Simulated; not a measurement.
# AlF2H6N: a reaction over two bond lengths, part 2 of 2

Aim: map the energy of the system AlFH₅N + FH over two coordinates, and find its wells, ridges and stiffness.

RKS r2SCAN-D4/def2-SVP. The steps go on from the part before.

### 5 Point (1.132 Å, 0.951 Å)

input.yaml reads:

```yaml
crystal:
  periodic: [false, false, false]
  atoms:
    - { symbol: Al, position_ang: [-0.593333, 0.445725, -0.983728] }
    - { symbol: F, position_ang: [-1.037519, -1.234173, -0.51132] }
    - { symbol: H, position_ang: [0.267087, 0.433622, -2.314713] }
    - { symbol: H, position_ang: [-1.788127, 1.440016, -0.674334] }
    - { symbol: H, position_ang: [0.660291, -0.355658, 0.992106] }
    - { symbol: "N", position_ang: [0.701542, 0.61105, 0.526154] }
    - { symbol: H, position_ang: [-0.457888, -1.640421, 0.372092] }
    - { symbol: F, position_ang: [0.118427, -1.794236, 1.112769] }
    - { symbol: H, position_ang: [0.45962, 1.30979, 1.231925] }
    - { symbol: H, position_ang: [1.670001, 0.784286, 0.248847] }
basis:
  gaussian: { orbitals: def2-SVP }
hamiltonian:
  xc: r2scan
  dispersion: d4
output:
  forces: true
relax:
  f_tol: 0.02
  max_steps: 50
  escape_saddle: false
  constraints: [{ distance: [1, 6] }, { distance: [6, 7] }]
scf:
  lower_state_search: "off"
```

On the command line:

```bash
$ dft run input.yaml --threads 1 --pin off --max-ram 2560MiB --backend cpu --events-out ev --progress --plain --runs-dir out
```

The program printed:

```text
Warning: RAYON_NUM_THREADS=1 ignored (pool sized by the plan → 1); use --threads N
The last accepted step is kept in <dir> (removed where the run ends without a failure and the disk answers)
Engine: dft, aarch64-unknown-linux-gnu
Functional definition: r2SCAN
  parameter k0 = 0.174
  parameter k1 = 0.065
  parameter a1 = 4.9479
  exchange = r2scan_x(k0 = k0, k1 = k1, a1 = a1)
  correlation = r2scan_c
these checks for a lower state are left out or cut short: stability, starts, cluster_reference, orbital_swaps, neighbouring_geometries, increment
1009 factors; their error is unknown
mean field evaluation 1: about -13603.4532 eV, gradient 6.0e1 eV
mean field evaluation 2: about -13597.8590 eV, gradient 8.0e1 eV
mean field evaluation 4: about -13609.7384 eV, gradient 3.3e0 eV
mean field evaluation 8: about -13609.6978 eV, gradient 6.3e-2 eV
mean field evaluation 16: about -13609.6979 eV, gradient 3.2e-6 eV
mean field -13609.69785623 eV, -500.1471712321 hartree, gradient 3.2e-6 eV, S^2 0.000000; 0 other end points of the search recorded, 0 dependent functions left out
the calculation of the forces begins
reference -13609.69786738 eV, -500.1471716417 hartree; 22, 22 occupied and 68, 68 virtual orbitals, 1009 factors
relax step   1: F+E_penalty+E_count = -13609.73242640 eV  Δ(F+E_penalty+E_count) = +0.000e0 eV  max|allowed force component| = 4.217e-1 eV/Å  Δτ_max = 0.0000 Å  (14 SCF iters, accepted)
  distance F 1 - H 6 held at 1.132001 Å   reaction = -4.3922e0 eV/Å
  distance H 6 - F 7 held at 0.951000 Å   reaction = -4.7621e0 eV/Å
these checks for a lower state are left out or cut short: stability, starts, cluster_reference, orbital_swaps, neighbouring_geometries, increment
1009 factors; their error is unknown
mean field -13609.71160944 eV, -500.1476766532 hartree, gradient 7.5e-7 eV, S^2 0.000000; 0 other end points of the search recorded, 0 dependent functions left out
the calculation of the forces begins
reference -13609.71162056 eV, -500.1476770619 hartree; 22, 22 occupied and 68, 68 virtual orbitals, 1009 factors
relax step   2: F+E_penalty+E_count = -13609.74615121 eV  Δ(F+E_penalty+E_count) = -1.372e-2 eV  max|allowed force component| = 3.368e-1 eV/Å  Δτ_max = 0.0221 Å  (19 SCF iters, accepted)
  distance F 1 - H 6 held at 1.132001 Å   reaction = -4.3955e0 eV/Å
  distance H 6 - F 7 held at 0.951000 Å   reaction = -4.6570e0 eV/Å
these checks for a lower state are left out or cut short: stability, starts, cluster_reference, orbital_swaps, neighbouring_geometries, increment
1009 factors; their error is unknown
mean field -13609.72307938 eV, -500.1480981655 hartree, gradient 6.2e-7 eV, S^2 0.000000; 0 other end points of the search recorded, 0 dependent functions left out
the calculation of the forces begins
reference -13609.72309047 eV, -500.1480985730 hartree; 22, 22 occupied and 68, 68 virtual orbitals, 1009 factors
relax step   3: F+E_penalty+E_count = -13609.75758404 eV  Δ(F+E_penalty+E_count) = -1.143e-2 eV  max|allowed force component| = 1.138e-1 eV/Å  Δτ_max = 0.0441 Å  (20 SCF iters, accepted)
  distance F 1 - H 6 held at 1.132001 Å   reaction = -4.4099e0 eV/Å
  distance H 6 - F 7 held at 0.951000 Å   reaction = -4.4366e0 eV/Å
these checks for a lower state are left out or cut short: stability, starts, cluster_reference, orbital_swaps, neighbouring_geometries, increment
1009 factors; their error is unknown
mean field evaluation 32: about -13609.7813 eV, gradient 5.6e-3 eV
mean field -13609.72597709 eV, -500.1482046544 hartree, gradient 8.5e-7 eV, S^2 0.000000; 0 other end points of the search recorded, 0 dependent functions left out
the calculation of the forces begins
reference -13609.72598817 eV, -500.1482050615 hartree; 22, 22 occupied and 68, 68 virtual orbitals, 1009 factors
relax step   4: F+E_penalty+E_count = -13609.76045603 eV  Δ(F+E_penalty+E_count) = -2.872e-3 eV  max|allowed force component| = 5.186e-2 eV/Å  Δτ_max = 0.0223 Å  (19 SCF iters, accepted)
  distance F 1 - H 6 held at 1.132001 Å   reaction = -4.4538e0 eV/Å
  distance H 6 - F 7 held at 0.951000 Å   reaction = -4.3980e0 eV/Å
these checks for a lower state are left out or cut short: stability, starts, cluster_reference, orbital_swaps, neighbouring_geometries, increment
1009 factors; their error is unknown
mean field -13609.72619541 eV, -500.1482126774 hartree, gradient 1.3e-6 eV, S^2 0.000000; 0 other end points of the search recorded, 0 dependent functions left out
the calculation of the forces begins
reference -13609.72620648 eV, -500.1482130845 hartree; 22, 22 occupied and 68, 68 virtual orbitals, 1009 factors
relax step   5: F+E_penalty+E_count = -13609.76067971 eV  Δ(F+E_penalty+E_count) = -2.237e-4 eV  max|allowed force component| = 8.542e-3 eV/Å  Δτ_max = 0.0057 Å  (13 SCF iters, accepted)
  distance F 1 - H 6 held at 1.132001 Å   reaction = -4.4459e0 eV/Å
  distance H 6 - F 7 held at 0.951000 Å   reaction = -4.4054e0 eV/Å
Total energy: -13609.76069078 eV, -500.1494803592 hartree
Atom 0 at    -0.602878     0.432112    -0.988327 Å, force    -0.002279     0.003608    -0.004195 eV/Å
Atom 1 at    -1.026840    -1.221777    -0.512212 Å, force    -2.221537     1.668659    -3.470606 eV/Å
Atom 2 at     0.268719     0.435898    -2.314235 Å, force    -0.002047     0.000765     0.002363 eV/Å
Atom 3 at    -1.789078     1.436437    -0.669416 Å, force     0.002325    -0.001570    -0.000721 eV/Å
Atom 4 at     0.675539    -0.319905     0.994226 Å, force    -0.002413    -0.008542     0.002620 eV/Å
Atom 5 at     0.710617     0.624473     0.528578 Å, force     0.007643     0.005225     0.004916 eV/Å
Atom 6 at    -0.461773    -1.647785     0.371328 Å, force    -0.310954    -0.662112     0.007634 eV/Å
Atom 7 at     0.084211    -1.867049     1.118472 Å, force     2.528455    -1.013583     3.461516 eV/Å
Atom 8 at     0.465004     1.328595     1.227561 Å, force    -0.000983     0.004454    -0.000994 eV/Å
Atom 9 at     1.676581     0.799004     0.243824 Å, force     0.001791     0.003097    -0.002532 eV/Å
Dipole moment:     0.531970     0.633726     0.315245 e Å
Checks for a lower state left out: stability, starts, cluster_reference, orbital_swaps, neighbouring_geometries, increment
```

Wall time 15 s (1 thread of Arm Neoverse V2, shared host); peak memory 0.12 GiB.

The steps of the relaxation:

| step | energy from step 1 (eV) | largest force component (eV/Å) |
| --- | --- | --- |
| 1 | 0.0000 | 0.4217 |
| 2 | -0.0137 | 0.3368 |
| 3 | -0.0252 | 0.1138 |
| 4 | -0.0280 | 0.0519 |
| 5 | -0.0283 | 0.0085 |

Close pairs (by a distance rule), those that changed most:

| bond | before (Å) | after (Å) | change (Å) |
| --- | --- | --- | --- |
| Al1–F2 | 1.801 | 1.773 | -0.028 |
| H5–N6 | 1.074 | 1.054 | -0.020 |
| Al1–N6 | 1.996 | 2.016 | +0.020 |
| Al1–H3 | 1.585 | 1.587 | +0.002 |
| Al1–H4 | 1.585 | 1.587 | +0.002 |
| N6–H10 | 1.022 | 1.022 | -0.000 |
| N6–H9 | 1.022 | 1.022 | -0.000 |
| F2–H7 | 1.132 | 1.132 | +0.000 |

That is −0.94 eV from the zero.

### 6 All points together

64 points were computed. Energies in eV, from a guessed transition structure relaxed with its forming and breaking bonds held:

| distance H7–F8 (bond that breaks) (Å) ↓, distance F2–H7 (bond that forms) (Å) → | 0.819 | 0.951 | 1.132 | 1.339 | 1.564 | 1.804 | 2.056 | 2.319 |
| --- | --- | --- | --- | --- | --- | --- | --- | --- |
| 2.319 | 0.95 | 0.41 | 1.00 | 2.09 | 3.10 | 3.80 | 4.25 | 4.54 |
| 2.056 | 0.80 | 0.22 | 0.74 | 1.73 | 2.59 | 3.22 | 3.66 | 3.95 |
| 1.804 | 0.64 | −0.01 | 0.37 | 1.16 | 1.87 | 2.43 | 2.83 | 3.12 |
| 1.564 | 0.55 | −0.26 | −0.13 | 0.40 | 0.97 | 1.42 | 1.77 | 2.01 |
| 1.339 | 0.65 | −0.47 | −0.71 | −0.46 | −0.08 | 0.26 | 0.53 | 0.73 |
| 1.132 | 1.22 | −0.40 | −1.14 | −1.24 | −1.09 | −0.87 | −0.68 | −0.54 |
| 0.951 | 2.83 | 0.45 | −0.94 | −1.46 | −1.55 | −1.47 | −1.35 | −1.23 |
| 0.819 | 5.61 | 2.35 | 0.27 | −0.63 | −0.91 | −0.93 | −0.86 | −0.77 |

The dipole moment (D) at each point:

| distance H7–F8 (bond that breaks) (Å) ↓, distance F2–H7 (bond that forms) (Å) → | 0.819 | 0.951 | 1.132 | 1.339 | 1.564 | 1.804 | 2.056 | 2.319 |
| --- | --- | --- | --- | --- | --- | --- | --- | --- |
| 2.319 | 1.20 | 1.03 | 1.06 | 1.18 | 1.47 | 2.25 | 2.53 | 2.64 |
| 2.056 | 1.39 | 1.26 | 1.25 | 1.51 | 2.35 | 2.55 | 2.64 | 2.85 |
| 1.804 | 1.56 | 1.47 | 1.69 | 2.54 | 2.80 | 2.86 | 2.96 | 3.12 |
| 1.564 | 2.01 | 2.07 | 2.51 | 3.12 | 2.85 | 3.20 | 3.30 | 3.49 |
| 1.339 | 2.70 | 3.09 | 3.29 | 3.36 | 3.36 | 3.37 | 3.50 | 3.74 |
| 1.132 | 3.56 | 3.75 | 3.84 | 3.85 | 3.83 | 3.82 | 3.87 | 4.03 |
| 0.951 | 4.06 | 4.18 | 4.25 | 4.27 | 4.24 | 4.19 | 4.19 | 4.29 |
| 0.819 | 4.34 | 4.45 | 4.53 | 4.54 | 4.52 | 4.45 | 4.41 | 4.47 |

### 7 What came out

The summary covers parts 1 to 2.

```
               quantity                                                                               value
           lowest point                                                        (1.564 Å, 0.951 Å), −1.55 eV
 highest computed point                                        (0.819 Å, 0.819 Å), 7.16 eV above the lowest
      dipole moment (D)  1.03 at (0.951 Å, 2.319 Å) to 4.54 at (1.339 Å, 0.819 Å); 4.24 at the lowest point
time for the whole task                                                     25 min on 1 thread, shared host
```

What this shows: The lowest computed point is at (1.564 Å, 0.951 Å), −1.55 eV from a guessed transition structure relaxed with its forming and breaking bonds held. The grid shows no other well, apart from its symmetry copies. The highest computed point, (0.819 Å, 0.819 Å), lies 7.16 eV above the lowest. Round the minimum the valley is somewhat tilted: raising the first coordinate shifts the best value of the second coordinate downwards (coupling k₁₂/√(k₁₁k₂₂) about 0.4). The reference is spin-restricted, so regions with a bond pulled apart lie too high.
